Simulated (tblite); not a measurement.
# GFN2-xTB run of Si2NH7 (SMILES [SiH3]N[SiH3])

Aim: the electronic atomisation energy of Si2NH7 at GFN2-xTB, from 4 runs. 

The calculation is run with tblite 0.8.0.

13 further runs of the same task are left out: 13 set aside as unsound or not needed.

### Step 1. The molecule

The species is Si2NH7 (10 atoms), meant as a singlet with charge 0. SMILES: `[SiH3]N[SiH3]`. The shape was relaxed beforehand at GFN2-xTB.

Bond lengths: Si1–N2 1.732 Å, N2–Si3 1.732 Å, Si1–H4 1.461 Å, Si1–H5 1.469 Å, Si1–H6 1.463 Å, N2–H7 1.007 Å, Si3–H8 1.461 Å, Si3–H9 1.463 Å, Si3–H10 1.469 Å. Some angles: Si1–N2–Si3 128.8°, Si1–N2–H7 114.5°, Si3–N2–H7 114.5°, N2–Si1–H4 107.1°, N2–Si1–H5 111.9°, N2–Si1–H6 105.7°, N2–Si3–H8 107.1°, N2–Si3–H9 105.7°, N2–Si3–H10 111.9°, H4–Si1–H5 109.7°.

### Step 2. The harmonic vibrations at GFN2-xTB

molecule.xyz

```xyz
10

Si    -1.011690     0.763097    -0.922942
N     -0.140192     0.320601     0.506825
Si     1.033275    -0.935662     0.717203
H     -1.574463    -0.464562    -1.479470
H     -0.142188     1.404194    -1.917808
H     -2.045381     1.700321    -0.481582
H     -0.127899     1.027547     1.223903
H      0.462025    -2.155280     0.151642
H      1.247892    -1.038376     2.161171
H      2.298620    -0.621881     0.041068
```

xtb_job.py

```python
"""GFN2-xTB harmonic vibrations"""
import json
import numpy as np
from tblite.interface import Calculator
from tblite.interface import symbols_to_numbers
from ase.data import atomic_masses

symbols = list(map(str, np.loadtxt("molecule.xyz", skiprows=2, usecols=0, dtype=str, ndmin=1)))
numbers = np.array(symbols_to_numbers(symbols))
positions = np.loadtxt("molecule.xyz", skiprows=2, usecols=(1, 2, 3), ndmin=2) / 0.52917721

xtb = Calculator("GFN2-xTB", numbers, positions, charge=0, uhf=0)
xtb.set("verbosity", 0)
xtb.set("accuracy", 0.01)
res = xtb.singlepoint()
h = 0.005  # bohr
n = positions.size
H, D = np.zeros((n, n)), np.zeros((n, 3))
for a in range(n):
    g, d = [], []
    for sign in (1, -1):
        x = positions.ravel().copy()
        x[a] += sign * h
        xtb.update(x.reshape(-1, 3))
        y = xtb.singlepoint()
        g.append(y.get('gradient').ravel())
        d.append(y.get('dipole'))
    H[a], D[a] = (g[0] - g[1]) / (2 * h), (d[0] - d[1]) / (2 * h)
mass = np.repeat(atomic_masses[numbers], 3)
H = (H + H.T) / 2 / np.sqrt(np.outer(mass, mass))
# project out translations and rotations
com = positions - atomic_masses[numbers] @ positions / atomic_masses[numbers].sum()
T = [np.tile(v, len(numbers)) for v in np.eye(3)] + [np.cross(com, v).ravel() for v in np.eye(3)]
U, sv, _ = np.linalg.svd((np.array(T) * np.sqrt(mass)).T)
Q = U[:, (sv > 1e-3 * sv.max()).sum():]
w, V = np.linalg.eigh(Q.T @ H @ Q)
freq = np.sign(w) * np.sqrt(np.abs(w)) * 5140.487
inten = (((Q @ V).T / np.sqrt(mass)) @ D) ** 2
inten = inten.sum(axis=1) * 974.88
print(f"E = {res.get('energy'):.8f} Eh, max gradient {np.abs(res.get('gradient')).max():.2e} Eh/bohr")
print("mode   frequency/cm^-1   IR/(km/mol)")
for i, (v, s) in enumerate(zip(freq, inten), 1):
    print(f"{i:4d} {v:14.2f} {s:14.3f}")
zpe = freq[freq > 0].sum() / 2 / 219474.63
print(f"imaginary modes: {(freq < -10).sum()}, zero-point energy {zpe:.6f} Eh = {zpe * 627.5095:.4f} kcal/mol")
out = {k: np.asarray(res.get(k)).tolist() for k in ("energy", "gradient", "charges", "dipole", "orbital-energies", "orbital-occupations")}
out.update(symbols=symbols, positions=(positions * 0.529177210903).tolist(), frequencies=freq.tolist(), intensities=inten.tolist(), zpe=zpe)
json.dump(out, open("results.json", "w"))
```

On the command line:

```bash
$ python xtb_job.py
```

The log of the run:

```text
E = -9.99513956 Eh, max gradient 2.84e-05 Eh/bohr
mode   frequency/cm^-1   IR/(km/mol)
   1          71.65          0.144
   2          91.77          0.815
   3         198.08          3.019
   4         321.37         72.057
   5         541.01          1.833
   6         568.20         23.936
   7         576.68         60.983
   8         595.62        123.148
   9         724.75         60.525
  10         750.62         39.448
  11         769.96        404.186
  12         794.51         86.561
  13         797.58        706.514
  14         808.54        173.934
  15         840.13        335.334
  16         992.79        211.794
  17        1204.71        243.056
  18        2194.91         18.299
  19        2209.32        745.647
  20        2248.97        293.820
  21        2254.19        267.509
  22        2268.08          3.446
  23        2282.28        590.983
  24        3476.86          0.376
imaginary modes: 0, zero-point energy 0.062838 Eh = 39.4313 kcal/mol
```

Run time: 0.55 s. Hardware: 1 thread of Intel Xeon at 2.70GHz, shared host.

### Step 3. The H atom: a single-point energy at GFN2-xTB

xtb_job.py

```python
import json
import numpy as np
from ase import Atom, Atoms
from tblite.ase import TBLite
from ase.units import Hartree
from ase.units import Debye

molecule = Atoms([
    Atom("H", (0.000000, 0.000000, 0.000000)),
])
start = molecule.get_positions()

molecule.calc = TBLite(
    method="GFN2-xTB",
    charge=0,
    multiplicity=2,
    accuracy=0.1,
    spin_polarization=1.0,
    verbosity=0,
)
print(f"Energy: {molecule.get_potential_energy() / Hartree:.6f} Eh")
print(f"Dipole: {np.linalg.norm(molecule.get_dipole_moment()) / Debye:.4f} D")
for a, q in zip(molecule, molecule.get_charges()):
    print(f"{a.symbol}{a.index + 1} {q:+.4f}")
json.dump(dict(energy=molecule.get_potential_energy(), forces=molecule.get_forces().tolist(), dipole=molecule.get_dipole_moment().tolist(), charges=molecule.get_charges().tolist(),
               symbols=molecule.get_chemical_symbols(), start=start.tolist(), final=molecule.positions.tolist()), open("results.json", "w"))
```

Run the same way, it converges to -0.42930 Eh (log not shown).

### Step 4. The N atom: the energy at GFN2-xTB

xtb_job.py

```python
import json
import numpy as np
from tblite.interface import Calculator
from tblite.interface import symbols_to_numbers

geometry = """
N      0.000000     0.000000     0.000000
"""
lines = [l.split() for l in geometry.strip().splitlines()]
symbols = [l[0] for l in lines]
numbers = np.array(symbols_to_numbers(symbols))
positions = np.array([l[1:4] for l in lines], float) / 0.5291772

xtb = Calculator("GFN2-xTB", numbers, positions, charge=0, uhf=3)
xtb.set("verbosity", 0)
xtb.set("accuracy", 0.1)
xtb.add("spin-polarization", 1.0)
res = xtb.singlepoint()

print(f"Energy: {res.get('energy') * 2625.4996:.8f} kJ/mol")
eps = np.atleast_2d(res.get("orbital-energies")) * 27.211386
occ = np.atleast_2d(res.get("orbital-occupations"))
filled = occ.sum(axis=0) if eps.shape[0] == 1 else occ[0]
homo = np.nonzero(filled > 0.5)[0].max()
print("  MO   occupation   energy/eV")
for i in range(max(0, homo - 4), min(eps.shape[1], homo + 5)):
    print(f"{i + 1:4d} {filled[i]:10.4f} {eps[0, i]:12.4f}")
mu = res.get("dipole") * 2.541746
print(f"|mu|: {np.linalg.norm(mu):.4f} D, components " + " ".join(f"{c:.4f}" for c in mu))
q = res.get("charges")
print("Charges:", " ".join(f"{s}{i + 1}={c:+.4f}" for i, (s, c) in enumerate(zip(symbols, q))))
out = {k: np.asarray(res.get(k)).tolist() for k in ("energy", "gradient", "charges", "dipole", "orbital-energies", "orbital-occupations")}
out.update(symbols=symbols, positions=(positions * 0.529177210903).tolist())
json.dump(out, open("results.json", "w"))
```

Run the same way, it converges to -2.72035 Eh (log not shown).

### Step 5. The Si atom: a single-point energy at GFN2-xTB

input.xyz

```xyz
1

Si     0.000000     0.000000     0.000000
```

run.py

```python
"""GFN2-xTB single point with ASE"""
import json
import numpy as np
from ase.io import read
from tblite.ase import TBLite
from ase.units import kJ, mol as mol_
from ase.units import Debye

system = read("input.xyz")
start = system.get_positions()

system.calc = TBLite(
    method="GFN2-xTB",
    multiplicity=3,
    accuracy=0.1,
    spin_polarization=1.0,
)
print(f"E: {system.get_potential_energy() / (kJ / mol_):.6f} kJ/mol")
print(f"Dipole: {np.linalg.norm(system.get_dipole_moment()) / Debye:.4f} D")
print("Charges:", np.round(system.get_charges(), 4))
json.dump(dict(energy=system.get_potential_energy(), forces=system.get_forces().tolist(), dipole=system.get_dipole_moment().tolist(), charges=system.get_charges().tolist(),
               symbols=system.get_chemical_symbols(), start=start.tolist(), final=system.positions.tolist()), open("results.json", "w"))
```

On the command line:

```bash
$ python run.py
```

The log of the run:

```text
------------------------------------------------------------
  cycle        total energy    energy error   density error
------------------------------------------------------------
      1     -1.598359939564  -1.5983599E+00   4.3301270E-01
      2     -1.598359939564   0.0000000E+00   2.5980762E-01
      3     -1.598359939564   0.0000000E+00   1.5586899E-05
      4     -1.598359939564   0.0000000E+00   5.4510655E-14
------------------------------------------------------------

 total:                                   0.001 sec
E: -4196.493444 kJ/mol
Dipole: 0.0000 D
Charges: [-0.]
```

It took 0.81 s on 1 thread of Intel Xeon at 2.70GHz, shared host; peak memory 0.087 GiB.

### Step 6. Summary of results

Level: GFN2-xTB.

| quantity | value |
| --- | --- |
| molecule: total energy | -9.99514 Eh |
| molecule: dipole moment | 0.57 D |
| molecule: HOMO energy | -10.24 eV |
| molecule: LUMO energy | -5.19 eV |
| molecule: HOMO–LUMO gap | 5.05 eV |
| molecule: largest force on an atom | 0.002 eV/Å |
| molecule: lowest harmonic wavenumber | 72 cm⁻¹ |
| molecule: highest harmonic wavenumber | 3477 cm⁻¹ |
| molecule: zero-point energy | 165.0 kJ/mol |
| H atom: total energy | -0.42930 Eh |
| H atom: dipole moment | 0.00 D |
| H atom: largest force on an atom | 0.000 eV/Å |
| N atom: total energy | -2.72035 Eh |
| N atom: dipole moment | 0.00 D |
| N atom: HOMO energy (as the program lists it) | -14.75 eV |
| N atom: largest force on an atom | 0.000 eV/Å |
| Si atom: total energy | -1.59836 Eh |
| Si atom: dipole moment | 0.00 D |
| Si atom: largest force on an atom | 0.000 eV/Å |
| electronic atomisation energy | 29.198 eV |

In words: Taking the molecule apart into free atoms costs 29.20 eV (673 kcal/mol), before zero-point energy and without spin-orbit coupling. Tight-binding and semi-empirical models aren't fitted to free atoms, so this value can be far from the true one. All 24 modes (molecule) are real, so the shape is a minimum at this level.
